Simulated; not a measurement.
# [MoOS3]2- (MoS₃O (-2)): reading failed and doubtful runs

Aim: try 2 inputs for [MoOS3]2- (MoS₃O (-2)) as typed, read how each ends, and find what has to change.

Computed with an electronic-structure code, Gaussian basis. Level: the settings change from run to run.

**1. The relaxed structure**

An earlier PBE-D4/def2-SVPD relaxation fixed the geometry. Mo takes a core potential in def2 sets; no spin-orbit term is included.

5 atoms, charge -2, spin multiplicity 1.

Atoms are counted from 1 here; the program's logs count them from 0.

Bond lengths: Mo1–O2 1.734 Å, Mo1–S3 2.246 Å, Mo1–S4 2.246 Å, Mo1–S5 2.246 Å. Angles: O2–Mo1–S3 108.3°, O2–Mo1–S4 108.3°, O2–Mo1–S5 108.3°, S3–Mo1–S4 110.6°, S3–Mo1–S5 110.6°, S4–Mo1–S5 110.6°.

**2. Try 1**

in.yaml

```yaml
crystal:
  periodic: [false, false, false]
  atoms:
    - {symbol: Mo, position_ang: [0.000393, -0.000687, 0.075749]}
    - {symbol: O, position_ang: [0.008722, -0.015789, 1.809581]}
    - {symbol: S, position_ang: [2.129545, 0.010367, -0.638581]}
    - {symbol: S, position_ang: [-1.073543, 1.849817, -0.607003]}
    - {symbol: S, position_ang: [-1.065117, -1.843718, -0.639745]}
basis:
  gaussian: {orbitals: LANL2DZ}
total_charge: -2
hamiltonian: {xc: {name: r2SCANh}, dispersion: d3bjatm}
```

Launch:

```
$ dft run in.yaml --threads 4 --pin off --events-out ev --progress --plain --max-ram 3916MiB
```

The program printed:

```text
Error: <dir> can't be read: No such file or directory (os error 2)
```

It took 0.05 s on 4 threads of Arm Neoverse V1, shared host.

Diagnosis: The run ended at the input check. It says: «<dir> can't be read: No such file or directory (os error 2)» No basis of that name is known. Remedy: choose a basis that the program's library holds for every element.

**3. Try 2**

in.yaml

```yaml
crystal:
  periodic: [false, false, false]
  atoms:
    - {symbol: Mo, position_ang: [-0.008754, 0.010349, 0.115343]}
    - {symbol: O, position_ang: [-0.008498, 0.006360, 1.770579]}
    - {symbol: S, position_ang: [2.138000, 0.037115, -0.643439]}
    - {symbol: S, position_ang: [-1.033910, 1.820396, -0.640616]}
    - {symbol: S, position_ang: [-1.022136, -1.844531, -0.596170]}
basis:
  gaussian: {orbitals: def2-TZVPP, final_grid: {core_spheres: 5, valence_spheres: 4, degree: 11}}
total_charge: -2
magnetization: {spin_polarized: true, initial_magnetization: 2}
hamiltonian: {xc: {name: PBEsol}}
multiplicity: 3
output: {forces: true}
```

Same command.

The program printed:

```text
Error: YAML parse error: error: line 14 column 1: unknown field `multiplicity`, expected one of crystal, accuracy, basis, kpoints, hamiltonian, magnetization, projection, total_charge, correlation, batch, efield, external_charges, scf, relax, neb, saddle, md, ramp, phonons, dielectric, real_time, elastic, magnetic_configurations, gw, evaluate, workflow, output, checkpoint, execution
  --> <input>:14:1
   |
12 | magnetization: {spin_polarized: true, initial_magnetization: 2}
13 | hamiltonian: {xc: {name: PBEsol}}
14 | multiplicity: 3
   | ^ unknown field `multiplicity`, expected one of crystal, accuracy, basis, kpoints, hamiltonian, magnetization, projection, total_charge, correlation, batch, efield, external_charges, scf, relax, neb, saddle, md, ramp, phonons, dielectric, real_time, elastic, magnetic_configurations, gw, evaluate, workflow, output, checkpoint, execution
15 | output: {forces: true}
   |
```

Run time: 0.05 s. Hardware: 4 threads of Arm Neoverse V1, shared host.

Diagnosis: The program refused the input. The input holds a key that doesn't belong there. It also asks for charge -2 and multiplicity 3, another species or state than the molecule above. Its coordinates are also moved off the relaxed structure (shortest distance 1.66 Å, against 1.73 Å), and have to be restored too. Fix: remove the key, or spell it as the input reference has it, and set charge and spin to those of the species named.

**4. Summary**

| try | level | ended | cause | time |
| --- | --- | --- | --- | --- |
| 1 | r2SCANh/LANL2DZ | refused | no basis of that name is known | 0.05 s |
| 2 | PBEsol/def2-TZVPP | refused | the input holds a key that doesn't belong there | 0.05 s |

In words: 2 refused. A refusal costs next to no computing time.
